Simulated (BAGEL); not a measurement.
**HF/def2-TZVP (density fitting with qzvpp-jkfit) run of KNH2 (SMILES [NH2][K])**

What is the vertical ionisation energy of KNH2 at HF/def2-TZVP (density fitting with qzvpp-jkfit)? 

The results are computed with BAGEL 1.2.2.

1 further run of the same task is left out (it didn't finish).

### Step 1. The structure to begin with

The species is KNH2 (4 atoms), meant as a singlet with charge 0. As SMILES, `[NH2][K]`. The coordinates come from a PBE0-D4/def2-TZVP relaxation.

Bond lengths: N1–K2 2.387 Å, N1–H3 1.018 Å, N1–H4 1.018 Å. Angles: K2–N1–H3 128.4°, K2–N1–H4 128.4°, H3–N1–H4 103.1°.

### Step 2. The energy at HF/def2-TZVP (density fitting with qzvpp-jkfit)

hf.json reads:

```json
{ "bagel" : [

{
  "title" : "molecule",
  "basis" : "def2-tzvp.json",
  "df_basis" : "qzvpp-jkfit",
  "angstrom" : true,
  "geometry" : [
    { "atom" : "N", "xyz" : [      -0.218900,       0.035500,      -0.153100 ] },
    { "atom" : "K", "xyz" : [       1.762300,      -0.394400,       1.107100 ] },
    { "atom" : "H", "xyz" : [      -1.148700,      -0.357700,      -0.023700 ] },
    { "atom" : "H", "xyz" : [      -0.339300,       0.656400,      -0.950600 ] }
  ]
},

{ "title" : "hf" },

{ "title" : "print", "file" : "orbitals.molden", "orbitals" : true }

]}
```

The basis set def2-TZVP is read from a file made from the Basis Set Exchange's data (not shown).

The run is started by

```bash
BAGEL_NUM_THREADS=1 BAGEL hf.json > hf.out
```

What it wrote:

```text
* using 1 threads per process

  ===============================================================
  ===============================================================

  *** Geometry ***

  { "atom" : "N", "xyz" : [     -0.413661,      0.067085,     -0.289317 ] },
  { "atom" : "K", "xyz" : [      3.330264,     -0.745308,      2.092116 ] },
  { "atom" : "H", "xyz" : [     -2.170728,     -0.675955,     -0.044787 ] },
  { "atom" : "H", "xyz" : [     -0.641184,      1.240416,     -1.796374 ] },

  Number of auxiliary basis functions:      273

  Since a DF basis is specified, we compute 2- and 3-index integrals:
    o Being stored without compression. Storage requirement is 0.013 GB

  Number of basis functions:       76
  Number of electrons      :       28

    * METHOD: MOLECULE                             0.06

  *** RHF ***

  === Nuclear Repulsion ===
    43.5332907805

      * DIIS with orbital gradients will be used.

  === RHF iteration (def2-tzvp.json) ===
      0       -654.50527882          0.03567177           0.02
      1       -654.60644449          0.02811606           0.02
      2       -654.76108127          0.00150166           0.01
      3       -654.76188302          0.00031297           0.01
      4       -654.76193190          0.00007436           0.01
      5       -654.76193513          0.00002084           0.01
      6       -654.76193545          0.00000506           0.02
      7       -654.76193547          0.00000131           0.01
      8       -654.76193547          0.00000038           0.02
      9       -654.76193547          0.00000020           0.01
     10       -654.76193547          0.00000007           0.02
     11       -654.76193547          0.00000003           0.01
     12       -654.76193547          0.00000001           0.01
    * SCF iteration converged.

    * Permanent dipole moment:
           (   -2.566172,     0.556939,    -1.632297) a.u.

    * METHOD: HF                                   0.26

    * METHOD: PRINT                                0.01

  ===============================================================
```

Run time: 0.5 s. Hardware: 1 thread of Arm Neoverse V2, shared host.

### Step 3. The doublet cation at the same level

calc.json reads:

```json
{ "bagel": [

{
  "title": "molecule",
  "basis": "def2-tzvp.json",
  "df_basis": "qzvpp-jkfit",
  "angstrom": "true",
  "geometry": [
    { "atom": "N", "xyz": [      -0.218900,       0.035500,      -0.153100 ] },
    { "atom": "K", "xyz": [       1.762300,      -0.394400,       1.107100 ] },
    { "atom": "H", "xyz": [      -1.148700,      -0.357700,      -0.023700 ] },
    { "atom": "H", "xyz": [      -0.339300,       0.656400,      -0.950600 ] }
  ]
},

{
  "title": "uhf",
  "charge": 1,
  "nopen": 1
},

{
  "title": "print",
  "file": "orbitals.molden",
  "orbitals": "true"
}

]}
```

The basis set def2-TZVP is read from a file made from the Basis Set Exchange's data (not shown).

The run is started by

```bash
BAGEL_NUM_THREADS=1 BAGEL calc.json > calc.out
```

What it wrote:

```text
* using 1 threads per process

  ===============================================================
  ===============================================================

  *** Geometry ***

  { "atom" : "N", "xyz" : [     -0.413661,      0.067085,     -0.289317 ] },
  { "atom" : "K", "xyz" : [      3.330264,     -0.745308,      2.092116 ] },
  { "atom" : "H", "xyz" : [     -2.170728,     -0.675955,     -0.044787 ] },
  { "atom" : "H", "xyz" : [     -0.641184,      1.240416,     -1.796374 ] },

  Number of auxiliary basis functions:      273

  Since a DF basis is specified, we compute 2- and 3-index integrals:
    o Being stored without compression. Storage requirement is 0.013 GB

  Number of basis functions:       76
  Number of electrons      :       28

    * METHOD: MOLECULE                             0.06

  *** Open-shell HF ***

  === Nuclear Repulsion ===
    43.5332907805

      * DIIS with orbital gradients will be used.

  === UHF iteration (def2-tzvp.json) ===
      0       -654.55466253          0.03054915           0.03
      1       -654.59975901          0.01177644           0.03
      2       -654.60695457          0.00542247           0.03
      3       -654.60849318          0.00076180           0.03
      4       -654.60866133          0.00014375           0.03
      5       -654.60868707          0.00003495           0.03
      6       -654.60869256          0.00001044           0.03
      7       -654.60869412          0.00000302           0.03
      8       -654.60869443          0.00000104           0.03
      9       -654.60869450          0.00000036           0.03
     10       -654.60869451          0.00000012           0.03
     11       -654.60869451          0.00000003           0.03
     12       -654.60869451          0.00000002           0.03
     13       -654.60869451          0.00000001           0.03
     14       -654.60869451          0.00000001           0.03
    * SCF iteration converged.

    * S^2 (UHF) is 0.7585

    * Permanent dipole moment:
           (   -0.292990,     0.063688,    -0.186332) a.u.

    * METHOD: UHF                                  0.48

    * METHOD: PRINT                                0.01

  ===============================================================
```

Wall time 0.72 s (1 thread of Arm Neoverse V2, shared host).

### Step 4. What came out

At HF/def2-TZVP (density fitting with qzvpp-jkfit):

| quantity | value |
| --- | --- |
| singlet KNH2: total energy | -654.76194 Eh |
| singlet KNH2: dipole moment | 7.86 D |
| singlet KNH2: HOMO energy | -6.51 eV |
| singlet KNH2: LUMO energy | 0.10 eV |
| singlet KNH2: HOMO–LUMO gap | 6.61 eV |
| doublet cation: total energy | -654.60869 Eh |
| doublet cation: ⟨S²⟩ | 0.758 |
| vertical ionisation energy (to the doublet cation) | 4.170 eV |

Removing an electron at fixed nuclei costs 4.17 eV (96 kcal/mol). The negative HOMO energy of the first species, 6.51 eV, lies 2.34 eV above that difference.
